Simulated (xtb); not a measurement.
**GFN2-xTB run of YNH4O2 (SMILES [NH2][Y]([OH])[OH])**

We compute a structure relaxation of YNH4O2. 

The calculation is run with xtb 6.7.1 later snapshot.

1 further run of the same task is left out (set aside as unsound or not needed).

**1. The molecule**

YNH4O2 has 8 atoms, charge 0, and is taken as a singlet. SMILES: `[NH2][Y]([OH])[OH]`. All atoms were displaced at random from a relaxed shape. The run starts from this shape.

Bond lengths: N1–Y2 2.059 Å, Y2–O3 2.029 Å, Y2–O4 1.999 Å, N1–H5 1.018 Å, N1–H6 1.097 Å, O3–H7 1.052 Å, O4–H8 1.041 Å. Angles: N1–Y2–O3 120.1°, N1–Y2–O4 117.9°, O3–Y2–O4 122.0°, Y2–N1–H5 133.3°, Y2–N1–H6 128.7°, Y2–O3–H7 175.8°, Y2–O4–H8 175.5°, H5–N1–H6 98.0°.

**2. A geometry optimisation at GFN2-xTB**

File detailed.inp:

```
$opt
   hessian=swart
$end
```

File geom.xyz:

```xyz
8

N     -0.63827     1.54552    -0.50111
Y      0.12172    -0.26736     0.11125
O      2.06066    -0.41516     0.69058
O     -1.09736    -1.85123     0.07868
H     -1.55536     1.84362    -0.82694
H     -0.12669     2.51341    -0.57786
H      3.07222    -0.55294     0.94430
H     -1.75467    -2.65627     0.13700
```

Run with:

```
$ xtb --input detailed.inp --opt tight -c 0 --uhf 0 -P 1 -- geom.xyz > geom.out
```

The program printed:

```text
* xtb version 6.7.1
[...]
          :  # basis functions                  26          :
[...]
          :  # electrons                        24          :
[...]
          :  Hamiltonian                  GFN2-xTB          :
[...]
          :  net charge                          0          :
          :  unpaired electrons                  0          :
[...]
   *** convergence criteria satisfied after 57 iterations ***
[...]
   *** GEOMETRY OPTIMIZATION CONVERGED AFTER 45 ITERATIONS ***
[...]
   *** convergence criteria satisfied after 3 iterations ***
[...]
         ::                     SUMMARY                     ::
         :::::::::::::::::::::::::::::::::::::::::::::::::::::
         :: total energy             -14.307890346287 Eh    ::
         :: gradient norm              0.000316307292 Eh/a0 ::
         :: HOMO-LUMO gap              1.233448570130 eV    ::
         ::.................................................::
         :: SCC energy               -14.383864511752 Eh    ::
         :: -> isotropic ES            0.106463157089 Eh    ::
         :: -> anisotropic ES         -0.001940930506 Eh    ::
         :: -> anisotropic XC         -0.002064787362 Eh    ::
         :: -> dispersion             -0.003141470350 Eh    ::
         :: repulsion energy           0.075974165465 Eh    ::
         :: add. restraining           0.000000000000 Eh    ::
         :: total charge              -0.000000000001 e     ::
         :::::::::::::::::::::::::::::::::::::::::::::::::::::
[...]
        12        2.0000           -0.3794887             -10.3264 (HOMO)
        13                         -0.3341603              -9.0930 (LUMO)
[...]
     #   Z          covCN         q      C6AA      α(0)
     1   7          2.454    -0.411    30.781     8.239
     2  39          2.574     0.598   295.472    37.324
     3   8          1.494    -0.578    24.786     6.713
     4   8          1.494    -0.581    24.863     6.724
     5   1          0.958     0.186     1.168     1.690
     6   1          0.959     0.187     1.167     1.688
     7   1          0.949     0.301     0.704     1.312
     8   1          0.923     0.298     0.713     1.321
[...]
     #   Z sym  total        # sym  WBO       # sym  WBO       # sym  WBO
 ---------------------------------------------------------------------------
     1   7      3.101 --     2      0.998     6      0.911     5      0.910
                             4      0.140     3      0.139
     2  39      2.987 --     1      0.998     3      0.914     4      0.906
     3   8      2.038 --     2      0.914     7      0.874     1      0.139
                             4      0.107
     4   8      2.034 --     2      0.906     8      0.877     1      0.140
                             3      0.107
     5   1      0.965 --     1      0.910
     6   1      0.965 --     1      0.911
     7   1      0.909 --     3      0.874
     8   1      0.911 --     4      0.877
 ---------------------------------------------------------------------------
[...]
molecular dipole:
                 x           y           z       tot (Debye)
 q only:       -0.101      -0.086       0.447
   full:       -0.017      -0.617       1.118       3.246
molecular quadrupole (traceless):
[...]
          | TOTAL ENERGY              -14.307890346287 Eh   |
          | GRADIENT NORM               0.000316307292 Eh/α |
          | HOMO-LUMO GAP               1.233448570130 eV   |
           -------------------------------------------------
[...]
```

Standard error:

```text
normal termination of xtb
```

It also wrote xtbopt.xyz:

```text
8
 energy: -14.307890346287 gnorm: 0.000316307292 xtb: 6.7.1
N           -0.73465945181201        1.75702830951721       -0.25213621527313
Y           -0.14484667227826        0.02078220615330        0.79512649589692
O            1.78769743388403       -0.23193841871213        0.50463906920888
O           -0.97714193370794       -1.55256946481031       -0.05965568768218
H           -1.36916188891164        1.52008795924381       -1.02161023294025
H            0.07565363867885        2.21307902786557       -0.68342952362295
H            2.19148921441118       -1.10499141708419        0.60034069130077
H           -0.74678034026346       -2.46188820217337        0.17262540311137
```

Wall time 0.11 s (1 thread of Arm Neoverse V2, shared host).

Step by step:

| step | energy from the first frame kept (eV) |
| --- | --- |
| 0 | 0.0000 |
| 2 | -0.4884 |
| 4 | -0.4627 |
| 6 | -0.6523 |
| 8 | -0.7100 |
| 10 | -0.7338 |
| 12 | -0.7645 |
| 14 | -0.7631 |
| 16 | -0.8066 |
| 18 | -0.8224 |
| 20 | -0.8447 |
| 22 | -0.8622 |
| 24 | -0.8727 |
| 26 | -0.8759 |
| 28 | -0.8819 |
| 30 | -0.8866 |
| 32 | -0.8883 |
| 34 | -0.8895 |
| 36 | -0.8896 |
| 38 | -0.8898 |
| 40 | -0.8898 |
| 42 | -0.8901 |
| 44 | -0.8901 |

After the run. Bond lengths: N1–Y2 2.112 Å, Y2–O3 1.971 Å, Y2–O4 1.975 Å, N1–H5 1.025 Å, N1–H6 1.025 Å, O3–H7 0.967 Å, O4–H8 0.966 Å. Angles: N1–Y2–O3 107.8°, N1–Y2–O4 108.8°, O3–Y2–O4 104.3°, Y2–N1–H5 110.8°, Y2–N1–H6 110.7°, Y2–O3–H7 120.7°, Y2–O4–H8 123.0°, H5–N1–H6 106.0°.

**3. What came out**

At GFN2-xTB:

| quantity | value |
| --- | --- |
| total energy at the end | -14.30789 Eh |
| dipole moment | 3.25 D |
| HOMO energy | -10.33 eV |
| LUMO energy | -9.09 eV |
| HOMO–LUMO gap | 1.23 eV |
| dispersion energy | -8.25 kJ/mol |
| mean polarisability (D4 model) | 65.0 bohr³ |

What this shows: At the final geometry: Bond lengths: N1–Y2 2.112 Å, Y2–O3 1.971 Å, Y2–O4 1.975 Å, N1–H5 1.025 Å, N1–H6 1.025 Å, O3–H7 0.967 Å, O4–H8 0.966 Å. Angles: N1–Y2–O3 107.8°, N1–Y2–O4 108.8°, O3–Y2–O4 104.3°, Y2–N1–H5 110.8°, Y2–N1–H6 110.7°, Y2–O3–H7 120.7°, Y2–O4–H8 123.0°, H5–N1–H6 106.0°. The optimisation took 45 steps and changed the energy by -0.890 eV. Mulliken charges run from -0.58 on O4 to +0.60 on Y2.
